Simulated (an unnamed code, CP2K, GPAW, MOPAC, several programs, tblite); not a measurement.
# What cheap methods get right for SrCaTe2, part 2 of 3

Aim: run SrCaTe2 through methods of unlike cost and see what each gets.

Several programs; a static lattice, no spin polarisation. The steps go on from the part before.

### 3 PM7 (semi-empirical, MOPAC 23.2.5)

Input file run.mop:

```
PM7 1SCF GRADIENTS AUX(PRECISION=6) THREADS=1
crystal as a cluster of 3x3x1 conventional cells

Ca 2.312961 1 1.335389 1 7.558978 1
Sr -0.000000 1 0.000000 1 11.338466 1
Te 0.000000 1 0.000000 1 5.765704 1
Te -0.000000 1 0.000000 1 16.911229 1
Ca -0.000000 1 5.341555 1 7.558978 1
Sr -2.312961 1 4.006166 1 11.338466 1
Te -2.312961 1 4.006166 1 5.765704 1
Te -2.312961 1 4.006166 1 16.911229 1
Ca -2.312961 1 9.347721 1 7.558978 1
Sr 9.251845 1 8.012333 1 11.338466 1
Te 9.251845 1 8.012333 1 5.765704 1
Te 9.251845 1 8.012333 1 16.911229 1
Ca 6.938884 1 1.335389 1 7.558978 1
Sr 4.625922 1 0.000000 1 11.338466 1
Te 4.625922 1 0.000000 1 5.765704 1
Te 4.625922 1 0.000000 1 16.911229 1
Ca 4.625922 1 5.341555 1 7.558978 1
Sr 2.312961 1 4.006166 1 11.338466 1
Te 2.312961 1 4.006166 1 5.765704 1
Te 2.312961 1 4.006166 1 16.911229 1
Ca 4.625922 1 2.670778 1 15.117955 1
Sr 2.312961 1 1.335389 1 18.897444 1
Te 2.312961 1 1.335389 1 13.324681 1
Te 2.312961 1 1.335389 1 1.793274 1
Ca 2.312961 1 9.347721 1 7.558978 1
Sr 0.000000 1 8.012333 1 11.338466 1
Te 0.000000 1 8.012333 1 5.765704 1
Te 0.000000 1 8.012333 1 16.911229 1
Ca 2.312961 1 6.676944 1 15.117955 1
Sr 0.000000 1 5.341555 1 18.897444 1
Te 0.000000 1 5.341555 1 13.324681 1
Te 0.000000 1 5.341555 1 1.793274 1
Ca 2.312961 1 4.006166 1 -0.000000 1
Sr 0.000000 1 2.670778 1 3.779489 1
Te 0.000000 1 2.670778 1 20.883659 1
Te 0.000000 1 2.670778 1 9.352251 1
Ca -0.000000 1 10.683110 1 15.117955 1
Sr -2.312961 1 9.347721 1 18.897444 1
Te -2.312961 1 9.347721 1 13.324681 1
Te -2.312961 1 9.347721 1 1.793274 1
Ca -0.000000 1 8.012333 1 -0.000000 1
Sr -2.312961 1 6.676944 1 3.779489 1
Te -2.312961 1 6.676944 1 20.883659 1
Te -2.312961 1 6.676944 1 9.352251 1
Ca 4.625922 1 0.000000 1 0.000000 1
Sr -4.625922 1 10.683110 1 3.779489 1
Te -4.625922 1 10.683110 1 20.883659 1
Te -4.625922 1 10.683110 1 9.352251 1
Ca 11.564806 1 1.335389 1 7.558978 1
Sr 9.251845 1 0.000000 1 11.338466 1
Te 9.251845 1 0.000000 1 5.765704 1
Te 9.251845 1 0.000000 1 16.911229 1
Ca 9.251845 1 5.341555 1 7.558978 1
Sr 6.938884 1 4.006166 1 11.338466 1
Te 6.938884 1 4.006166 1 5.765704 1
Te 6.938884 1 4.006166 1 16.911229 1
Ca 9.251845 1 2.670778 1 15.117955 1
Sr 6.938884 1 1.335389 1 18.897444 1
Te 6.938884 1 1.335389 1 13.324681 1
Te 6.938884 1 1.335389 1 1.793274 1
Ca 6.938884 1 9.347721 1 7.558978 1
Sr 4.625922 1 8.012333 1 11.338466 1
Te 4.625922 1 8.012333 1 5.765704 1
Te 4.625922 1 8.012333 1 16.911229 1
Ca 6.938884 1 6.676944 1 15.117955 1
Sr 4.625922 1 5.341555 1 18.897444 1
Te 4.625922 1 5.341555 1 13.324681 1
Te 4.625922 1 5.341555 1 1.793274 1
Ca 6.938884 1 4.006166 1 -0.000000 1
Sr 4.625922 1 2.670778 1 3.779489 1
Te 4.625922 1 2.670778 1 20.883659 1
Te 4.625922 1 2.670778 1 9.352251 1
Ca 4.625922 1 10.683110 1 15.117955 1
Sr 2.312961 1 9.347721 1 18.897444 1
Te 2.312961 1 9.347721 1 13.324681 1
Te 2.312961 1 9.347721 1 1.793274 1
Ca 4.625922 1 8.012333 1 -0.000000 1
Sr 2.312961 1 6.676944 1 3.779489 1
Te 2.312961 1 6.676944 1 20.883659 1
Te 2.312961 1 6.676944 1 9.352251 1
Ca 9.251845 1 0.000000 1 0.000000 1
Sr 0.000000 1 10.683110 1 3.779489 1
Te 0.000000 1 10.683110 1 20.883659 1
Te 0.000000 1 10.683110 1 9.352251 1
Ca 0.000000 1 2.670778 1 15.117955 1
Sr 11.564806 1 1.335389 1 18.897444 1
Te 11.564806 1 1.335389 1 13.324681 1
Te 11.564806 1 1.335389 1 1.793274 1
Ca -2.312961 1 6.676944 1 15.117955 1
Sr 9.251845 1 5.341555 1 18.897444 1
Te 9.251845 1 5.341555 1 13.324681 1
Te 9.251845 1 5.341555 1 1.793274 1
Ca -2.312961 1 4.006166 1 -0.000000 1
Sr 9.251845 1 2.670778 1 3.779489 1
Te 9.251845 1 2.670778 1 20.883659 1
Te 9.251845 1 2.670778 1 9.352251 1
Ca -4.625922 1 10.683110 1 15.117955 1
Sr 6.938884 1 9.347721 1 18.897444 1
Te 6.938884 1 9.347721 1 13.324681 1
Te 6.938884 1 9.347721 1 1.793274 1
Ca -4.625922 1 8.012333 1 -0.000000 1
Sr 6.938884 1 6.676944 1 3.779489 1
Te 6.938884 1 6.676944 1 20.883659 1
Te 6.938884 1 6.676944 1 9.352251 1
Ca 0.000000 1 0.000000 1 0.000000 1
Sr 4.625922 1 10.683110 1 3.779489 1
Te 4.625922 1 10.683110 1 20.883659 1
Te 4.625922 1 10.683110 1 9.352251 1
Tv 13.877767 1 0.000000 1 0.000000 1
Tv -6.938884 1 12.018499 1 -0.000000 1
Tv 0.000000 1 0.000000 1 22.676933 1
```

Started as:

```bash
mopac run.mop
```

Log, cut to the lines that bear on the results:

```text
[...]
           Empirical Formula: Ca27 Sr27 Te54  =   108 atoms
[...]
     SCF FIELD WAS ACHIEVED
[...]
                                                       MOPAC v23.2.5 Linux
          FINAL HEAT OF FORMATION =      -2085.77708 KCAL/MOL =   -8726.89132 KJ/MOL
          H.o.F. per unit cell    =        -77.25100 KCAL, for 27 unit cells, unit cell = Ca1 Sr1 Te2
          GRADIENT NORM           =       1287.41322          =       123.88140 PER ATOM
          IONIZATION POTENTIAL    =          4.946363 EV
          HOMO LUMO ENERGIES (EV) =         -4.946  3.291
          NO. OF FILLED LEVELS    =        216
          MOLECULAR WEIGHT        =      10338.3000         POINT GROUP:  C1
          VOLUME OF UNIT CELL     =       3782.284 CUBIC ANGSTROMS
          DENSITY                 =          4.539 GRAMS/CC
                              A   =         13.878 ANGSTROMS
                              B   =         13.878 ANGSTROMS
                              C   =         22.677 ANGSTROMS
[...]
 * JOB ENDED NORMALLY *
[...]
```

Gap 8.24 eV. The 108 atoms of the cluster fold only a few k-points onto the zone centre, so gap and energy may not be converged in the cluster's size.

Further single points at scaled volumes (the reference cell, shape and fractional coordinates held; logs not shown):

```csv
volume (Å³/atom),"energy (meV/atom, from the lowest)"
30.82,0.0
32.92,246.2
35.02,511.0
37.12,723.7
39.22,924.4
```

The lowest point lies at the end of the range, so no fit is made.

### 4 GFN1-xTB (tight binding, tblite 0.8.0)

Input file run.py:

```python
import json
from ase import Atoms
from ase.build import make_supercell
from ase.units import Bohr, GPa, Hartree
from tblite.interface import Calculator

atoms = Atoms(['Ca', 'Sr', 'Te', 'Te'],
              cell=[[2.31296117, 1.33538875, 7.55897754], [-2.31296117, 1.33538875, 7.55897754], [0.0, -2.67077751, 7.55897754]],
              scaled_positions=[[1.0, 0.0, 0.0], [0.5, 0.5, 0.5], [0.254254129, 0.254254129, 0.254254129], [0.745745871, 0.745745871, 0.745745871]],
              pbc=True)
cluster = make_supercell(atoms, [[3, -3, 0], [0, 3, -3], [1, 1, 1]])
calc = Calculator('GFN1-xTB', cluster.numbers, cluster.positions / Bohr, lattice=cluster.cell[:] / Bohr, periodic=cluster.pbc)
calc.set('temperature', 0.02 / Hartree)
calc.set('max-iter', 150)
res = calc.singlepoint()
levels = res.get('orbital-energies') * Hartree
nv = round(res.get('orbital-occupations').sum() / 2)
cells = len(cluster) // len(atoms)
out = {'energy_per_cell': res.get('energy') * Hartree / cells, 'homo': levels[nv - 1], 'lumo': levels[nv],
       'stress': (-res.get('virial') * Hartree / cluster.get_volume() / GPa).tolist(), 'charges': res.get('charges')[:len(atoms)].tolist(), 'electrons': 2 * nv / cells}
json.dump(out, open('results.json', 'w'))
for key, value in out.items():
    print(key, value)
```

Started as:

```bash
python run.py
```

Log:

```text
------------------------------------------------------------
  cycle        total energy    energy error   density error
------------------------------------------------------------
      1     -201.4809015698  -2.0091810E+02   8.2466318E-01
      2      49679.99269573   4.9881474E+04   5.0203729E+00
      3      10060.25636883  -3.9619736E+04   2.2518959E+00
      4     -190.9014930157  -1.0251158E+04   5.3464248E-01
      5      27.82972697467   2.1873122E+02   4.5789593E-01
      6      400.9311942545   3.7310147E+02   5.8051474E-01
      7     -195.2531760881  -5.9618437E+02   2.6000832E-01
      8     -247.7190482114  -5.2465872E+01   1.4127238E-01
      9     -247.9227320103  -2.0368380E-01   1.0248253E-01
     10     -248.0461126982  -1.2338069E-01   4.3285867E-02
     11     -247.1913402204   8.5477248E-01   3.2354532E-02
     12     -248.4183410881  -1.2270009E+00   1.8041927E-02
     13     -248.8662955371  -4.4795445E-01   7.5255452E-03
     14     -248.8942540695  -2.7958532E-02   5.5528253E-03
     15     -248.8973098249  -3.0557554E-03   4.2297790E-03
     16     -248.8952943648   2.0154601E-03   1.7922567E-03
     17     -248.8963385157  -1.0441509E-03   9.8475643E-04
     18     -248.8973483105  -1.0097949E-03   4.4212415E-04
     19     -248.8973802909  -3.1980353E-05   2.1482374E-04
     20     -248.8973820896  -1.7986955E-06   7.4687675E-05
     21     -248.8973844159  -2.3263204E-06   3.6612346E-05
     22     -248.8973851618  -7.4590614E-07   1.2932794E-05
------------------------------------------------------------

energy_per_cell -250.8460306701265
homo 45.44852348552092
lumo 49.65610260481442
stress [[-12.4925146359331, -0.004219120656901086, -0.002292191975441719], [-0.004219120656901108, -12.497441824686959, -0.0038603744456025624], [-0.0022921919754417316, -0.0038603744456025308, -13.390012118979842]]
charges [0.6858599523333689, 0.7577617660808486, -0.730935145411485, -0.7221293889727782]
electrons 16.0
```

Gap 4.21 eV; pressure -12.8 GPa. The 108 atoms of the cluster fold only a few k-points onto the zone centre, so gap and energy may not be converged in the cluster's size. The state is unphysical (a highest filled level at 45 eV), so these numbers say nothing of the crystal.

### 5 GFN2-xTB (tight binding, tblite 0.8.0)

Input file run.py:

```python
import json
from ase import Atoms
from ase.build import make_supercell
from ase.units import Bohr, GPa, Hartree
from tblite.interface import Calculator

atoms = Atoms(['Ca', 'Sr', 'Te', 'Te'],
              cell=[[2.31296117, 1.33538875, 7.55897754], [-2.31296117, 1.33538875, 7.55897754], [0.0, -2.67077751, 7.55897754]],
              scaled_positions=[[1.0, 0.0, 0.0], [0.5, 0.5, 0.5], [0.254254129, 0.254254129, 0.254254129], [0.745745871, 0.745745871, 0.745745871]],
              pbc=True)
cluster = make_supercell(atoms, [[3, -3, 0], [0, 3, -3], [1, 1, 1]])
calc = Calculator('GFN2-xTB', cluster.numbers, cluster.positions / Bohr, lattice=cluster.cell[:] / Bohr, periodic=cluster.pbc)
calc.set('temperature', 0.02 / Hartree)
calc.set('max-iter', 150)
res = calc.singlepoint()
levels = res.get('orbital-energies') * Hartree
nv = round(res.get('orbital-occupations').sum() / 2)
cells = len(cluster) // len(atoms)
out = {'energy_per_cell': res.get('energy') * Hartree / cells, 'homo': levels[nv - 1], 'lumo': levels[nv],
       'stress': (-res.get('virial') * Hartree / cluster.get_volume() / GPa).tolist(), 'charges': res.get('charges')[:len(atoms)].tolist(), 'electrons': 2 * nv / cells}
json.dump(out, open('results.json', 'w'))
for key, value in out.items():
    print(key, value)
```

Started as:

```bash
python run.py
```

Log:

```text
------------------------------------------------------------
  cycle        total energy    energy error   density error
------------------------------------------------------------
      1     -158.1372537962  -1.5846745E+02   5.0476248E-01
      2      69.10099814873   2.2723825E+02   1.1382432E+00
      3     -179.7423109311  -2.4884331E+02   7.0410715E-01
      4     -170.8936660514   8.8486449E+00   2.9812899E-01
      5     -193.2037827085  -2.2310117E+01   5.1214821E-01
      6     -193.4301105573  -2.2632785E-01   5.1933634E-01
      7     -190.7108569333   2.7192536E+00   8.0372604E-01
      8     -196.3906279704  -5.6797710E+00   6.3689838E-02
      9     -196.6224433352  -2.3181536E-01   1.1393542E-01
     10     -196.7332845449  -1.1084121E-01   5.7632746E-02
     11     -196.8077926157  -7.4508071E-02   2.4255363E-02
     12     -196.8510886604  -4.3296045E-02   1.4083405E-02
     13     -196.8552613416  -4.1726813E-03   1.2211585E-02
     14     -196.8577209803  -2.4596387E-03   9.4254342E-03
     15     -196.8596727905  -1.9518102E-03   7.2171095E-03
     16     -196.8606699115  -9.9712103E-04   6.5425387E-03
     17     -196.8614649332  -7.9502170E-04   6.4161893E-03
     18     -196.8617727694  -3.0783616E-04   6.1928322E-03
     19     -196.8626909643  -9.1819485E-04   5.1692475E-03
     20     -196.8628261935  -1.3522930E-04   5.0021835E-03
     21     -196.8628180686   8.1249280E-06   5.0149777E-03
     22     -196.8638124264  -9.9435775E-04   3.6236262E-03
     23     -196.8640997942  -2.8736781E-04   3.1770919E-03
     24     -196.8641133499  -1.3555672E-05   3.1576925E-03
     25     -196.8641977880  -8.4438186E-05   3.0060275E-03
     26     -196.8644995734  -3.0178539E-04   2.4637939E-03
     27     -196.8646490984  -1.4952500E-04   2.1634657E-03
[... 18 lines of this table left out ...]
     46     -196.8651396950   1.1271482E-09   7.9197030E-05
     47     -196.8651396925   2.4562041E-09   7.2172932E-05
     48     -196.8651396876   4.8916320E-09   7.6039668E-05
     49     -196.8651396389   4.8751559E-08   1.0502541E-04
     50     -196.8651396838  -4.4920540E-08   8.8976194E-05
     51     -196.8651397160  -3.2189575E-08   6.9794866E-05
     52     -196.8651397192  -3.2291041E-09   8.0604635E-05
     53     -196.8651397382  -1.8972656E-08   6.1884631E-05
     54     -196.8651397491  -1.0880711E-08   3.2480348E-05
     55     -196.8651397482   8.3787199E-10   3.5987718E-05
     56     -196.8651397473   9.8643227E-10   3.9858505E-05
     57     -196.8651397460   1.2210251E-09   3.0150479E-05
     58     -196.8651397467  -6.7967676E-10   1.4561552E-05
------------------------------------------------------------

energy_per_cell -198.40641897736788
homo -7.890136669758266
lumo -7.107085152893547
stress [[-0.19789056400573932, -0.00010352958809091344, 1.3298815788031872e-06], [-0.00010352958809106566, -0.19801007688270753, 2.954667480917534e-06], [1.3298815787485214e-06, 2.9546674809263432e-06, -0.27245104742604526]]
charges [0.31168679560412993, 0.1911302841471142, -0.2514137134432897, -0.25145096229844804]
electrons 16.0
```

Gap 0.78 eV; pressure -0.2 GPa. The 108 atoms of the cluster fold only a few k-points onto the zone centre, so gap and energy may not be converged in the cluster's size.

[end of part 2 of 3]
